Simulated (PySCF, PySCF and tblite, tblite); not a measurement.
# C7H13BO2: conformers and averaged spectra, part 3 of 4

PySCF and tblite. Atoms count from 0.

## Step 5: Single-point energy, conformer 1: B3LYP/6-31G*

What the job is given:

```
{"job": {"xc": "B3LYP", "basis": "6-31G*", "kind": "sp"}, "charge": 0, "multiplicity": 1}
O      3.130423    -1.449954    -0.918899
B      2.365968    -0.651089    -0.114543
O      2.594860    -0.717271     1.216039
C      1.272398     0.318987    -0.693854
C      0.893784     1.601598     0.020363
C     -0.105622     0.505152    -0.084613
C     -1.310127     0.620044    -1.013813
C     -2.497671     0.151821    -0.171401
C     -1.880245    -0.894902     0.752708
C     -0.551706    -0.256638     1.155355
H      2.958153    -1.395195    -1.856620
H      3.293776    -1.328885     1.450762
H      1.270852     0.405016    -1.779354
H      1.353793     1.772152     0.981771
H      0.763164     2.493439    -0.575250
H     -1.443826     1.635687    -1.387184
H     -1.184332    -0.041164    -1.874715
H     -2.884361     0.981590     0.422423
H     -3.310031    -0.245626    -0.779096
H     -1.699562    -1.816869     0.197447
H     -2.511919    -1.125174     1.609689
H     -0.712745     0.447292     1.975153
H      0.190223    -0.983027     1.477711
```

Output:

```text
coarse grid: 18920 points
cycle   1  E = -449.8118145499  dE =  1.530e+00  |g| = 1.013e+00  |ddm| = 4.367e+00
cycle   2  E = -449.6344247939  dE =  1.774e-01  |g| = 1.406e+00  |ddm| = 2.057e+00
cycle   3  E = -450.0234019821  dE = -3.890e-01  |g| = 1.081e-01  |ddm| = 1.226e+00
cycle   4  E = -450.0256891907  dE = -2.287e-03  |g| = 4.314e-02  |ddm| = 1.373e-01
cycle   5  E = -450.0261268303  dE = -4.376e-04  |g| = 7.527e-03  |ddm| = 4.598e-02
cycle   6  E = -450.0261378250  dE = -1.099e-05  |g| = 3.115e-03  |ddm| = 8.547e-03
cycle   7  E = -450.0261397817  dE = -1.957e-06  |g| = 7.064e-04  |ddm| = 2.739e-03
final grid: 181920 points
cycle   8  E = -449.9437151166  dE = -5.291e-05  |g| = 8.235e-03  |ddm| = 3.393e-02
cycle   9  E = -449.9437047150  dE =  1.040e-05  |g| = 1.053e-02  |ddm| = 2.115e-02
cycle  10  E = -449.9437330368  dE = -2.832e-05  |g| = 9.307e-04  |ddm| = 1.205e-02
cycle  11  E = -449.9437332118  dE = -1.750e-07  |g| = 2.830e-04  |ddm| = 1.007e-03
cycle  12  E = -449.9437332279  dE = -1.607e-08  |g| = 6.436e-05  |ddm| = 2.403e-04
cycle  13  E = -449.9437332285  dE = -6.189e-10  |g| = 3.181e-05  |ddm| = 7.112e-05
cycle  14  E = -449.9437332287  dE = -2.082e-10  |g| = 3.617e-06  |ddm| = 2.711e-05
converged SCF energy = -449.9437332287
```

Wall time 30 s (1 thread of AMD EPYC, shared host).

This run: HOMO -6.87 eV, LUMO 1.50 eV; dipole 1.27 D.

## Step 6: Shieldings, conformer 2: wB97X-D/6-31G*

What the job is given:

```
{"job": {"xc": "wB97X-D", "basis": "6-31G*", "kind": "nmr", "pop": false}, "charge": 0, "multiplicity": 1}
O      3.246189     0.564170    -1.358630
B      2.380042    -0.138181    -0.567425
O      2.431939    -1.486050    -0.637755
C      1.361231     0.565670     0.403363
C      0.858251    -0.144965     1.643978
C     -0.083941     0.123609     0.523716
C     -1.196485     1.155024     0.690824
C     -2.319549     0.677761    -0.232666
C     -2.146781    -0.838852    -0.249205
C     -0.630974    -1.008700    -0.332607
H      3.199556     1.515965    -1.296502
H      3.089305    -1.809490    -1.254736
H      1.502298     1.637309     0.528597
H      1.199507    -1.157709     1.792647
H      0.764685     0.431217     2.553274
H     -1.542182     1.161889     1.727231
H     -0.865871     2.164015     0.442255
H     -3.304641     0.987077     0.114888
H     -2.169773     1.073393    -1.238640
H     -2.669641    -1.313016    -1.078762
H     -2.519358    -1.263848     0.684210
H     -0.290375    -1.981413     0.015829
H     -0.298186    -0.887890    -1.365484
```

Output:

```text
coarse grid: 18920 points
cycle   1  E = -449.7374329938  dE =  2.039e+00  |g| = 8.687e-01  |ddm| = 4.275e+00
cycle   2  E = -449.7567979521  dE = -1.936e-02  |g| = 8.705e-01  |ddm| = 1.174e+00
cycle   3  E = -449.8905263859  dE = -1.337e-01  |g| = 5.780e-02  |ddm| = 5.818e-01
cycle   4  E = -449.8912481611  dE = -7.218e-04  |g| = 2.716e-02  |ddm| = 7.950e-02
cycle   5  E = -449.8914370098  dE = -1.888e-04  |g| = 4.398e-03  |ddm| = 3.105e-02
cycle   6  E = -449.8914426727  dE = -5.663e-06  |g| = 1.198e-03  |ddm| = 6.735e-03
final grid: 181920 points
cycle   7  E = -449.8018648722  dE = -1.922e-04  |g| = 7.429e-03  |ddm| = 5.004e-02
cycle   8  E = -449.8018731532  dE = -8.281e-06  |g| = 5.872e-03  |ddm| = 1.392e-02
cycle   9  E = -449.8018810838  dE = -7.931e-06  |g| = 6.420e-04  |ddm| = 5.461e-03
cycle  10  E = -449.8018811982  dE = -1.144e-07  |g| = 4.034e-04  |ddm| = 1.195e-03
cycle  11  E = -449.8018812367  dE = -3.854e-08  |g| = 5.986e-05  |ddm| = 3.833e-04
cycle  12  E = -449.8018812380  dE = -1.335e-09  |g| = 2.662e-05  |ddm| = 1.112e-04
cycle  13  E = -449.8018812383  dE = -2.397e-10  |g| = 9.013e-06  |ddm| = 4.494e-05
converged SCF energy = -449.8018812383

GIAO shielding tensors (ppm)
atom      isotropic    diamagn.    paramagn.     s11        s22        s33       span
  0 O      224.046     390.044    -165.998    118.958    273.570    279.609    160.652
  1 B       88.446     198.245    -109.799     67.353     91.111    106.874     39.521
  2 O      244.418     386.253    -141.835    160.667    272.917    299.669    139.003
  3 C      180.270     255.475     -75.204    146.614    178.380    215.817     69.204
  4 C      172.392     256.925     -84.533    144.623    174.915    197.637     53.014
  5 C      169.223     241.114     -71.891    139.966    158.747    208.955     68.989
  6 C      158.852     246.877     -88.026    129.365    161.868    185.321     55.956
  7 C      168.017     246.517     -78.500    146.160    175.939    181.952     35.792
  8 C      167.724     246.595     -78.870    146.522    176.387    180.263     33.742
  9 C      159.824     247.052     -87.228    136.886    164.545    178.041     41.155
 10 H       28.635      30.209      -1.574     23.022     26.265     36.617     13.595
 11 H       29.106      26.393       2.713     23.253     24.455     39.610     16.357
 12 H       32.756      33.886      -1.130     25.896     31.449     40.923     15.028
 13 H       31.378      32.865      -1.487     26.147     29.328     38.659     12.513
 14 H       31.715      32.245      -0.530     26.424     28.484     40.236     13.812
 15 H       30.569      31.521      -0.952     24.683     30.145     36.880     12.197
 16 H       30.900      31.708      -0.808     25.485     30.627     36.588     11.104
 17 H       30.727      29.889       0.839     26.175     27.855     38.152     11.977
 18 H       30.730      31.030      -0.300     26.454     28.595     37.142     10.688
 19 H       30.758      30.085       0.673     26.169     27.962     38.144     11.975
 20 H       30.729      30.784      -0.056     26.379     28.516     37.291     10.912
 21 H       30.624      32.220      -1.596     25.280     30.690     35.903     10.623
 22 H       30.540      33.154      -2.614     24.333     31.548     35.740     11.407
```

Run time: 71 s. Hardware: 1 thread of AMD EPYC, shared host; peak memory 0.93 GiB.

Key values: HOMO -8.99 eV, LUMO 3.56 eV; dipole 1.26 D.

## Step 7: Single-point energy, conformer 2: B3LYP/6-31G*

Changed since step 6:

```diff
@@ -1,2 +1,2 @@
-{"job": {"xc": "wB97X-D", "basis": "6-31G*", "kind": "nmr", "pop": false}, "charge": 0, "multiplicity": 1}
+{"job": {"xc": "B3LYP", "basis": "6-31G*", "kind": "sp"}, "charge": 0, "multiplicity": 1}
 O      3.246189     0.564170    -1.358630
```

Output:

```text
coarse grid: 18920 points
cycle   1  E = -449.8101961874  dE =  1.531e+00  |g| = 1.015e+00  |ddm| = 4.365e+00
cycle   2  E = -449.6315481374  dE =  1.786e-01  |g| = 1.409e+00  |ddm| = 2.061e+00
cycle   3  E = -450.0226824105  dE = -3.911e-01  |g| = 1.081e-01  |ddm| = 1.227e+00
cycle   4  E = -450.0249783154  dE = -2.296e-03  |g| = 4.302e-02  |ddm| = 1.374e-01
cycle   5  E = -450.0254126614  dE = -4.343e-04  |g| = 7.521e-03  |ddm| = 4.550e-02
cycle   6  E = -450.0254235538  dE = -1.089e-05  |g| = 3.139e-03  |ddm| = 8.313e-03
cycle   7  E = -450.0254255175  dE = -1.964e-06  |g| = 7.201e-04  |ddm| = 2.750e-03
final grid: 181920 points
cycle   8  E = -449.9436992367  dE = -6.163e-05  |g| = 8.367e-03  |ddm| = 3.657e-02
cycle   9  E = -449.9436890973  dE =  1.014e-05  |g| = 1.054e-02  |ddm| = 2.143e-02
cycle  10  E = -449.9437180321  dE = -2.893e-05  |g| = 9.117e-04  |ddm| = 1.222e-02
cycle  11  E = -449.9437181987  dE = -1.666e-07  |g| = 3.185e-04  |ddm| = 1.098e-03
cycle  12  E = -449.9437182203  dE = -2.155e-08  |g| = 6.113e-05  |ddm| = 2.782e-04
cycle  13  E = -449.9437182208  dE = -5.023e-10  |g| = 3.441e-05  |ddm| = 6.849e-05
cycle  14  E = -449.9437182210  dE = -2.365e-10  |g| = 3.693e-06  |ddm| = 2.780e-05
converged SCF energy = -449.9437182210
```

It took 31 s on 1 thread of AMD EPYC, shared host.

Key values: HOMO -6.87 eV, LUMO 1.48 eV; dipole 1.24 D.

## Step 8: Shieldings, conformer 3: wB97X-D/6-31G*

What the job is given:

```
{"job": {"xc": "wB97X-D", "basis": "6-31G*", "kind": "nmr", "pop": false}, "charge": 0, "multiplicity": 1}
O      3.387197    -0.205182     0.799573
B      2.435555     0.056296    -0.135697
O      2.520944     1.097092    -1.005007
C      1.204451    -0.912761    -0.200152
C      0.439889    -1.116499    -1.492142
C     -0.220163    -0.421087    -0.353333
C     -1.355679    -1.103138     0.404344
C     -2.225916     0.041896     0.927139
C     -2.033565     1.140157    -0.115307
C     -0.537950     1.065566    -0.416854
H      4.142479     0.383826     0.830179
H      3.293996     1.657925    -0.933331
H      1.305888    -1.799062     0.416641
H      0.751605    -0.525489    -2.339800
H      0.128912    -2.120805    -1.741042
H     -1.933462    -1.729381    -0.279617
H     -0.987883    -1.737491     1.210758
H     -3.269072    -0.248843     1.046640
H     -1.850762     0.385389     1.892482
H     -2.342241     2.121099     0.244154
H     -2.607207     0.903076    -1.012796
H     -0.276232     1.496691    -1.381047
H      0.024466     1.597709     0.352985
```

Output:

```text
coarse grid: 18920 points
cycle   1  E = -449.7301689793  dE =  2.047e+00  |g| = 8.745e-01  |ddm| = 4.286e+00
cycle   2  E = -449.7556942331  dE = -2.553e-02  |g| = 8.577e-01  |ddm| = 1.185e+00
cycle   3  E = -449.8853656717  dE = -1.297e-01  |g| = 5.461e-02  |ddm| = 5.621e-01
cycle   4  E = -449.8860280125  dE = -6.623e-04  |g| = 2.465e-02  |ddm| = 7.512e-02
cycle   5  E = -449.8861823173  dE = -1.543e-04  |g| = 4.797e-03  |ddm| = 2.905e-02
cycle   6  E = -449.8861888347  dE = -6.517e-06  |g| = 1.053e-03  |ddm| = 6.755e-03
final grid: 181920 points
cycle   7  E = -449.7963639298  dE = -1.889e-04  |g| = 7.976e-03  |ddm| = 4.860e-02
cycle   8  E = -449.7963722875  dE = -8.358e-06  |g| = 6.476e-03  |ddm| = 1.526e-02
cycle   9  E = -449.7963820842  dE = -9.797e-06  |g| = 6.475e-04  |ddm| = 6.125e-03
cycle  10  E = -449.7963821727  dE = -8.854e-08  |g| = 4.480e-04  |ddm| = 1.135e-03
cycle  11  E = -449.7963822179  dE = -4.516e-08  |g| = 5.396e-05  |ddm| = 4.007e-04
cycle  12  E = -449.7963822186  dE = -6.837e-10  |g| = 2.804e-05  |ddm| = 8.536e-05
converged SCF energy = -449.7963822186

GIAO shielding tensors (ppm)
atom      isotropic    diamagn.    paramagn.     s11        s22        s33       span
  0 O      232.375     383.393    -151.018    152.137    270.319    274.670    122.534
  1 B       88.813     199.769    -110.956     68.173     92.695    105.570     37.397
  2 O      239.935     387.272    -147.337    167.178    273.023    279.604    112.426
  3 C      181.175     253.343     -72.167    146.579    181.511    215.436     68.856
  4 C      172.675     256.898     -84.223    144.711    175.311    198.004     53.293
  5 C      169.663     240.883     -71.219    140.159    159.240    209.591     69.432
  6 C      159.088     246.609     -87.520    129.848    161.977    185.440     55.593
  7 C      168.014     246.439     -78.426    146.189    175.915    181.937     35.748
  8 C      167.635     246.495     -78.860    146.524    176.266    180.115     33.591
  9 C      159.672     247.151     -87.479    136.838    164.168    178.011     41.173
 10 H       29.627      26.713       2.914     24.298     24.674     39.908     15.610
 11 H       29.909      27.760       2.150     24.295     24.934     40.498     16.203
 12 H       32.246      32.722      -0.475     25.323     30.915     40.500     15.177
 13 H       31.478      32.801      -1.323     26.251     29.502     38.682     12.431
 14 H       31.739      32.033      -0.294     26.380     28.499     40.338     13.958
 15 H       30.580      31.368      -0.788     24.648     30.160     36.933     12.284
 16 H       30.798      31.382      -0.585     25.353     30.513     36.527     11.174
 17 H       30.729      29.846       0.883     26.172     27.846     38.170     11.998
 18 H       30.707      30.937      -0.230     26.468     28.526     37.126     10.659
 19 H       30.780      30.076       0.704     26.196     28.013     38.129     11.933
 20 H       30.730      30.719       0.011     26.383     28.534     37.271     10.888
 21 H       30.678      32.269      -1.591     25.410     30.749     35.875     10.465
 22 H       30.570      33.209      -2.639     24.339     31.595     35.775     11.436
```

Run time: 65 s. Hardware: 1 thread of AMD EPYC, shared host.

In short: HOMO -8.87 eV, LUMO 3.63 eV; dipole 2.58 D.

## Step 9: Single-point energy, conformer 3: B3LYP/6-31G*

Changed since step 8:

```diff
@@ -1,2 +1,2 @@
-{"job": {"xc": "wB97X-D", "basis": "6-31G*", "kind": "nmr", "pop": false}, "charge": 0, "multiplicity": 1}
+{"job": {"xc": "B3LYP", "basis": "6-31G*", "kind": "sp"}, "charge": 0, "multiplicity": 1}
 O      3.387197    -0.205182     0.799573
```

Output:

```text
coarse grid: 18920 points
cycle   1  E = -449.8007130010  dE =  1.542e+00  |g| = 1.024e+00  |ddm| = 4.376e+00
cycle   2  E = -449.6295408949  dE =  1.712e-01  |g| = 1.401e+00  |ddm| = 2.089e+00
cycle   3  E = -450.0193136662  dE = -3.898e-01  |g| = 8.900e-02  |ddm| = 1.226e+00
cycle   4  E = -450.0207368931  dE = -1.423e-03  |g| = 4.025e-02  |ddm| = 1.129e-01
cycle   5  E = -450.0211221395  dE = -3.852e-04  |g| = 6.859e-03  |ddm| = 4.317e-02
cycle   6  E = -450.0211324358  dE = -1.030e-05  |g| = 2.030e-03  |ddm| = 7.734e-03
cycle   7  E = -450.0211333818  dE = -9.460e-07  |g| = 4.303e-04  |ddm| = 2.082e-03
final grid: 181920 points
cycle   8  E = -449.9386642491  dE = -5.747e-05  |g| = 8.464e-03  |ddm| = 3.570e-02
cycle   9  E = -449.9386531524  dE =  1.110e-05  |g| = 1.080e-02  |ddm| = 2.176e-02
cycle  10  E = -449.9386833576  dE = -3.021e-05  |g| = 8.892e-04  |ddm| = 1.248e-02
cycle  11  E = -449.9386835249  dE = -1.672e-07  |g| = 3.048e-04  |ddm| = 1.110e-03
cycle  12  E = -449.9386835457  dE = -2.088e-08  |g| = 5.429e-05  |ddm| = 2.768e-04
cycle  13  E = -449.9386835461  dE = -3.663e-10  |g| = 3.387e-05  |ddm| = 5.948e-05
cycle  14  E = -449.9386835463  dE = -2.190e-10  |g| = 3.849e-06  |ddm| = 2.528e-05
converged SCF energy = -449.9386835463
```

It took 30 s on 1 thread of AMD EPYC, shared host.

In short: HOMO -6.77 eV, LUMO 1.34 eV; dipole 2.50 D.

[end of part 3 of 4]
